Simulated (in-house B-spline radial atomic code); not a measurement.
**Lu²⁴⁺: ionisation energy by several methods**

Wanted: one ionisation energy, Lu²⁴⁺ to configuration [Kr] 4d10, up the ladder of functionals.

Program: in-house B-spline radial atomic code version 1. Level of theory: scalar-relativistic (X2C), several functionals, spin-polarised; spherical all-electron atom at the radial basis limit. These are calculated values, not measurements, unless marked.

## (1) Starting point

```
element       : lutetium (Z = 71)
charge        : +24
electrons     : 47
configuration : [Kr] 4d10 4f1
nucleus       : Fermi, rms radius 5.370 fm
```

Outer shells as boxes (Hund's rule):

[Kr] 4d10 4f1
```
[Kr] core
4d [↑↓][↑↓][↑↓][↑↓][↑↓]
4f [↑ ][  ][  ][  ][  ][  ][  ]
```

Where spins are not typed, each open shell is filled with up spins first.

## (2) SCAN, a meta-GGA

Settings of the run:

```ini
Z = 71
electrons = 47.0
configuration = [Kr] 4d10 4f1
hamiltonian = x2c
method = scan,scan
spin_polarised = True
nucleus = fermi
rms_radius = 5.37
mass_number = 175
atomic_mass = 174.940777211
speed_of_light = 137.035999084
```

From the run's result record (rounded, not every field):

```text
{
  "status": "converged",
  "scf [iteration, energy, orbital gradient]": [
    [1, -14322.4891814, 0.328],
    [2, -14322.5047139, 0.00236],
    [3, -14322.5047247, 0.0012],
    [4, -14322.504726, 0.000606],
    [5, -14322.5047262, 4.3e-05],
    [6, -14322.5047262, 1.37e-05],
    [7, -14322.5047263, 3.94e-07]
  ],
  "energy [hartree]": {"total": -14322.5047263, "kinetic": 16002.1702309, "nuclear": -34285.9331672, "coulomb": 4237.95046433, "xc": -276.692254282},
  "orbitals [hartree, bohr; first row names the columns]": [
    ["name", "occ", "eps", "<r>", "<r^2>", "<1/r>", "r_max"],
    ["1s up", 1.0, -2347.1888, 0.018546, 0.00048029, 89.527, 0.011215],
    ["1s down", 1.0, -2347.189, 0.018546, 0.00048029, 89.527, 0.011215],
    ["2s up", 1.0, -423.3829, 0.081072, 0.0078352, 20.851, 0.0691],
    ["2s down", 1.0, -423.38077, 0.081071, 0.007835, 20.851, 0.069099],
    ["2p up", 3.0, -376.60925, 0.072429, 0.0064252, 17.763, 0.056084],
    ["2p down", 3.0, -376.60773, 0.072428, 0.006425, 17.763, 0.056084],
    ["3s up", 1.0, -118.04648, 0.21146, 0.051238, 7.5327, 0.1955],
    ["3s down", 1.0, -118.0, 0.21139, 0.051205, 7.536, 0.19548],
    ["3p up", 3.0, -103.83375, 0.21093, 0.051655, 6.6978, 0.1926],
    ["3p down", 3.0, -103.78598, 0.21085, 0.051616, 6.7007, 0.19257],
    ["3d up", 5.0, -86.316691, 0.19201, 0.043182, 6.2473, 0.15764],
    ["3d down", 5.0, -86.278297, 0.19192, 0.043138, 6.2498, 0.15759],
    ["4s up", 1.0, -43.98251, 0.45515, 0.23304, 3.2872, 0.43649],
    ["4s down", 1.0, -43.904233, 0.45538, 0.23327, 3.2843, 0.43648],
    ["4p up", 3.0, -38.978949, 0.47356, 0.25374, 2.9737, 0.45199],
    ["4p down", 3.0, -38.903156, 0.47384, 0.25404, 2.9709, 0.45201],
    ["4d up", 5.0, -32.376808, 0.48677, 0.27119, 2.7175, 0.45557],
    ["4d down", 5.0, -32.299338, 0.48713, 0.27157, 2.7147, 0.45569],
    ["4f up", 1.0, -25.301413, 0.47756, 0.26205, 2.4496, 0.40098]
  ],
  "sum_r [bohr^k]": {"-1": 499.0999, "1": 13.34145, "2": 5.864516},
  "ionisation_energy [hartree]": 26.1334186
}
```

It took 0.41 s on 1 thread, shared host.

The run also solves the next ion with the same method; the record keeps the difference, ionisation_energy. Meta-GGA runs start from a PBE run whose iterations are not counted.

## (3) r2SCAN, a meta-GGA

Settings: those of step 2 with these lines changed.

```diff
@@ -4,3 +4,3 @@
 hamiltonian = x2c
-method = scan,scan
+method = r2scan
 spin_polarised = True
```

From the record:

```text
{
  "status": "converged",
  "iterations": 7,
  "energy [hartree]": {"total": -14321.8308285, "kinetic": 16001.3782307, "nuclear": -34285.019184, "coulomb": 4237.82019535, "xc": -276.010070479},
  "orbitals [hartree, bohr; first row names the columns]": [
    ["name", "occ", "eps", "<r>"],
    ["1s up", 1.0, -2347.2126, 0.018547],
    ["1s down", 1.0, -2347.2128, 0.018547],
    ["2s up", 1.0, -423.40767, 0.081098],
    ["2s down", 1.0, -423.40725, 0.081098],
    ["2p up", 3.0, -376.64571, 0.072443],
    ["2p down", 3.0, -376.64526, 0.072443],
    ["3s up", 1.0, -117.97645, 0.21149],
    ["3s down", 1.0, -117.92787, 0.21143],
    ["3p up", 3.0, -103.80085, 0.21091],
    ["3p down", 3.0, -103.75227, 0.21084],
    ["3d up", 5.0, -86.329862, 0.19194],
    ["3d down", 5.0, -86.29232, 0.19186],
    ["4s up", 1.0, -43.959572, 0.45523],
    ["4s down", 1.0, -43.881153, 0.45547],
    ["4p up", 3.0, -38.97092, 0.47363],
    ["4p down", 3.0, -38.894996, 0.47391],
    ["4d up", 5.0, -32.382637, 0.48683],
    ["4d down", 5.0, -32.305597, 0.48717],
    ["4f up", 1.0, -25.305383, 0.47772]
  ],
  "sum_r [bohr^k]": {"-1": 499.086, "1": 13.34216, "2": 5.865165},
  "ionisation_energy [hartree]": 26.1380118
}
```

Run time: 0.41 s. Hardware: 1 thread, shared host.

## (4) AM05, a GGA

Settings: those of step 3 with these lines changed.

```diff
@@ -4,3 +4,3 @@
 hamiltonian = x2c
-method = r2scan
+method = am05
 spin_polarised = True
```

From the record:

```text
{
  "status": "converged",
  "iterations": 8,
  "energy [hartree]": {"total": -14312.3338079, "kinetic": 15986.9949573, "nuclear": -34270.4361437, "coulomb": 4237.50379886, "xc": -266.396420326},
  "orbitals [hartree, bohr; first row names the columns]": [
    ["name", "occ", "eps", "<r>"],
    ["1s up", 1.0, -2342.0773, 0.018558],
    ["1s down", 1.0, -2342.0775, 0.018558],
    ["2s up", 1.0, -421.68556, 0.081164],
    ["2s down", 1.0, -421.68384, 0.081164],
    ["2p up", 3.0, -375.40882, 0.072453],
    ["2p down", 3.0, -375.4076, 0.072452],
    ["3s up", 1.0, -117.24016, 0.21197],
    ["3s down", 1.0, -117.20166, 0.21192],
    ["3p up", 3.0, -103.27201, 0.21124],
    ["3p down", 3.0, -103.23375, 0.21118],
    ["3d up", 5.0, -86.017423, 0.19201],
    ["3d down", 5.0, -85.987876, 0.19194],
    ["4s up", 1.0, -43.612053, 0.45519],
    ["4s down", 1.0, -43.552172, 0.45532],
    ["4p up", 3.0, -38.717691, 0.47371],
    ["4p down", 3.0, -38.66, 0.47387],
    ["4d up", 5.0, -32.28135, 0.48657],
    ["4d down", 5.0, -32.224248, 0.48681],
    ["4f up", 1.0, -25.358236, 0.47696]
  ],
  "sum_r [bohr^k]": {"-1": 498.8572, "1": 13.34216, "2": 5.86632},
  "ionisation_energy [hartree]": 26.2024146
}
```

Run time: 0.25 s. Hardware: 1 thread, shared host.

## (5) exchange-only LDA

Settings: those of step 4 with these lines changed.

```diff
@@ -4,3 +4,3 @@
 hamiltonian = x2c
-method = am05
+method = lda,
 spin_polarised = True
```

From the record:

```text
{
  "status": "converged",
  "iterations": 8,
  "energy [hartree]": {"total": -14306.0431444, "kinetic": 15983.4597668, "nuclear": -34266.1137656, "coulomb": 4236.67067345, "xc": -260.059819021},
  "orbitals [hartree, bohr; first row names the columns]": [
    ["name", "occ", "eps", "<r>"],
    ["1s up", 1.0, -2341.7842, 0.01856],
    ["1s down", 1.0, -2341.7844, 0.01856],
    ["2s up", 1.0, -421.53199, 0.081173],
    ["2s down", 1.0, -421.53011, 0.081173],
    ["2p up", 3.0, -375.32181, 0.07245],
    ["2p down", 3.0, -375.32046, 0.072449],
    ["3s up", 1.0, -117.12607, 0.21202],
    ["3s down", 1.0, -117.08607, 0.21198],
    ["3p up", 3.0, -103.17591, 0.21127],
    ["3p down", 3.0, -103.13626, 0.21122],
    ["3d up", 5.0, -85.917244, 0.19204],
    ["3d down", 5.0, -85.886347, 0.19198],
    ["4s up", 1.0, -43.507386, 0.45532],
    ["4s down", 1.0, -43.443265, 0.45544],
    ["4p up", 3.0, -38.619443, 0.4739],
    ["4p down", 3.0, -38.557504, 0.47406],
    ["4d up", 5.0, -32.188443, 0.4869],
    ["4d down", 5.0, -32.127585, 0.48714],
    ["4f up", 1.0, -25.273347, 0.47742]
  ],
  "sum_r [bohr^k]": {"-1": 498.7873, "1": 13.34793, "2": 5.873579},
  "ionisation_energy [hartree]": 26.1166042
}
```

Wall time 0.23 s (1 thread, shared host).

## (6) BP86, a GGA

Settings: those of step 5 with these lines changed.

```diff
@@ -4,3 +4,3 @@
 hamiltonian = x2c
-method = lda,
+method = b88,p86
 spin_polarised = True
```

From the record:

```text
{
  "status": "converged",
  "iterations": 8,
  "energy [hartree]": {"total": -14323.351599, "kinetic": 16004.466106, "nuclear": -34288.9110648, "coulomb": 4238.62361876, "xc": -277.530258965},
  "orbitals [hartree, bohr; first row names the columns]": [
    ["name", "occ", "eps", "<r>"],
    ["1s up", 1.0, -2344.5191, 0.018543],
    ["1s down", 1.0, -2344.5193, 0.018543],
    ["2s up", 1.0, -422.03624, 0.081108],
    ["2s down", 1.0, -422.03517, 0.081108],
    ["2p up", 3.0, -375.59089, 0.072423],
    ["2p down", 3.0, -375.59014, 0.072422],
    ["3s up", 1.0, -117.33908, 0.21177],
    ["3s down", 1.0, -117.30181, 0.21172],
    ["3p up", 3.0, -103.32108, 0.21109],
    ["3p down", 3.0, -103.28404, 0.21104],
    ["3d up", 5.0, -86.030939, 0.19194],
    ["3d down", 5.0, -86.002636, 0.19187],
    ["4s up", 1.0, -43.65972, 0.45499],
    ["4s down", 1.0, -43.599726, 0.45512],
    ["4p up", 3.0, -38.750222, 0.47355],
    ["4p down", 3.0, -38.692553, 0.47371],
    ["4d up", 5.0, -32.294364, 0.48658],
    ["4d down", 5.0, -32.237514, 0.48683],
    ["4f up", 1.0, -25.355577, 0.47719]
  ],
  "sum_r [bohr^k]": {"-1": 499.1526, "1": 13.33893, "2": 5.863103},
  "ionisation_energy [hartree]": 26.199637
}
```

It took 0.25 s on 1 thread, shared host.

## (7) PBEsol, a GGA

Settings: those of step 6 with these lines changed.

```diff
@@ -4,3 +4,3 @@
 hamiltonian = x2c
-method = b88,p86
+method = pbesol
 spin_polarised = True
```

From the record:

```text
{
  "status": "converged",
  "iterations": 8,
  "energy [hartree]": {"total": -14316.7394838, "kinetic": 15994.8391674, "nuclear": -34278.53371, "coulomb": 4237.80035707, "xc": -270.845298311},
  "orbitals [hartree, bohr; first row names the columns]": [
    ["name", "occ", "eps", "<r>"],
    ["1s up", 1.0, -2343.1978, 0.01855],
    ["1s down", 1.0, -2343.198, 0.01855],
    ["2s up", 1.0, -421.83399, 0.081138],
    ["2s down", 1.0, -421.83263, 0.081137],
    ["2p up", 3.0, -375.46872, 0.07244],
    ["2p down", 3.0, -375.46776, 0.07244],
    ["3s up", 1.0, -117.27959, 0.21187],
    ["3s down", 1.0, -117.24141, 0.21182],
    ["3p up", 3.0, -103.28548, 0.21117],
    ["3p down", 3.0, -103.24754, 0.21112],
    ["3d up", 5.0, -86.013723, 0.19198],
    ["3d down", 5.0, -85.984595, 0.19192],
    ["4s up", 1.0, -43.630706, 0.45511],
    ["4s down", 1.0, -43.569879, 0.45523],
    ["4p up", 3.0, -38.728558, 0.47366],
    ["4p down", 3.0, -38.669968, 0.47383],
    ["4d up", 5.0, -32.282856, 0.48666],
    ["4d down", 5.0, -32.225009, 0.48691],
    ["4f up", 1.0, -25.352735, 0.47726]
  ],
  "sum_r [bohr^k]": {"-1": 498.9884, "1": 13.34202, "2": 5.866554},
  "ionisation_energy [hartree]": 26.1965197
}
```

It took 0.25 s on 1 thread, shared host.

## (8) All methods side by side

| method | rung | total energy (hartree) | ΔSCF (eV) | −ε highest (eV) | ΔSCF less tabulated (eV) |
| --- | --- | --- | --- | --- | --- |
| exchange-only LDA | LDA | -14306.0431 | 710.67 | 687.72 (4f up) | -2.33 |
| AM05 | GGA | -14312.3338 | 713.00 | 690.03 (4f up) | +0.00 |
| BP86 | GGA | -14323.3516 | 712.93 | 689.96 (4f up) | -0.07 |
| PBEsol | GGA | -14316.7395 | 712.84 | 689.88 (4f up) | -0.16 |
| SCAN | meta-GGA | -14322.5047 | 711.13 | 688.49 (4f up) | -1.87 |
| r2SCAN | meta-GGA | -14321.8308 | 711.25 | 688.59 (4f up) | -1.75 |

What this shows: Against the tabulated ionisation energy, 713 ± 7 eV (tabulated theoretical; NIST Atomic Spectra Database), the best here is AM05 (+0.00 eV) and the worst exchange-only LDA (-2.33 eV, or 0.33 %). The table's own uncertainty is as large as these misses, so the order means little. Relativistic terms that these runs lack can be as large as the gaps between close methods, so the nearest may be so by luck. Spin-orbit coupling is left out. Open shells are averaged (over orientations, and over spins where the run is restricted), while tables refer to the lowest levels. For the semilocal functionals minus the highest level recovers only 97 % of their own ΔSCF value, a mark of self-interaction.

Members of this set that are not shown: 1 used exact exchange with fractional occupations of an open shell, which is unsound here.

Cost against accuracy (CPU time on one thread of a shared host; * marks runs that also wrote radial tables):

| method | CPU time | miss (eV) |
| --- | --- | --- |
| exchange-only LDA | 0.23 s | -2.33 |
| AM05 | 0.25 s | +0.00 |
| BP86 | 0.25 s | -0.07 |
| PBEsol | 0.25 s | -0.16 |
| SCAN | 0.41 s | -1.87 |
| r2SCAN | 0.41 s | -1.75 |
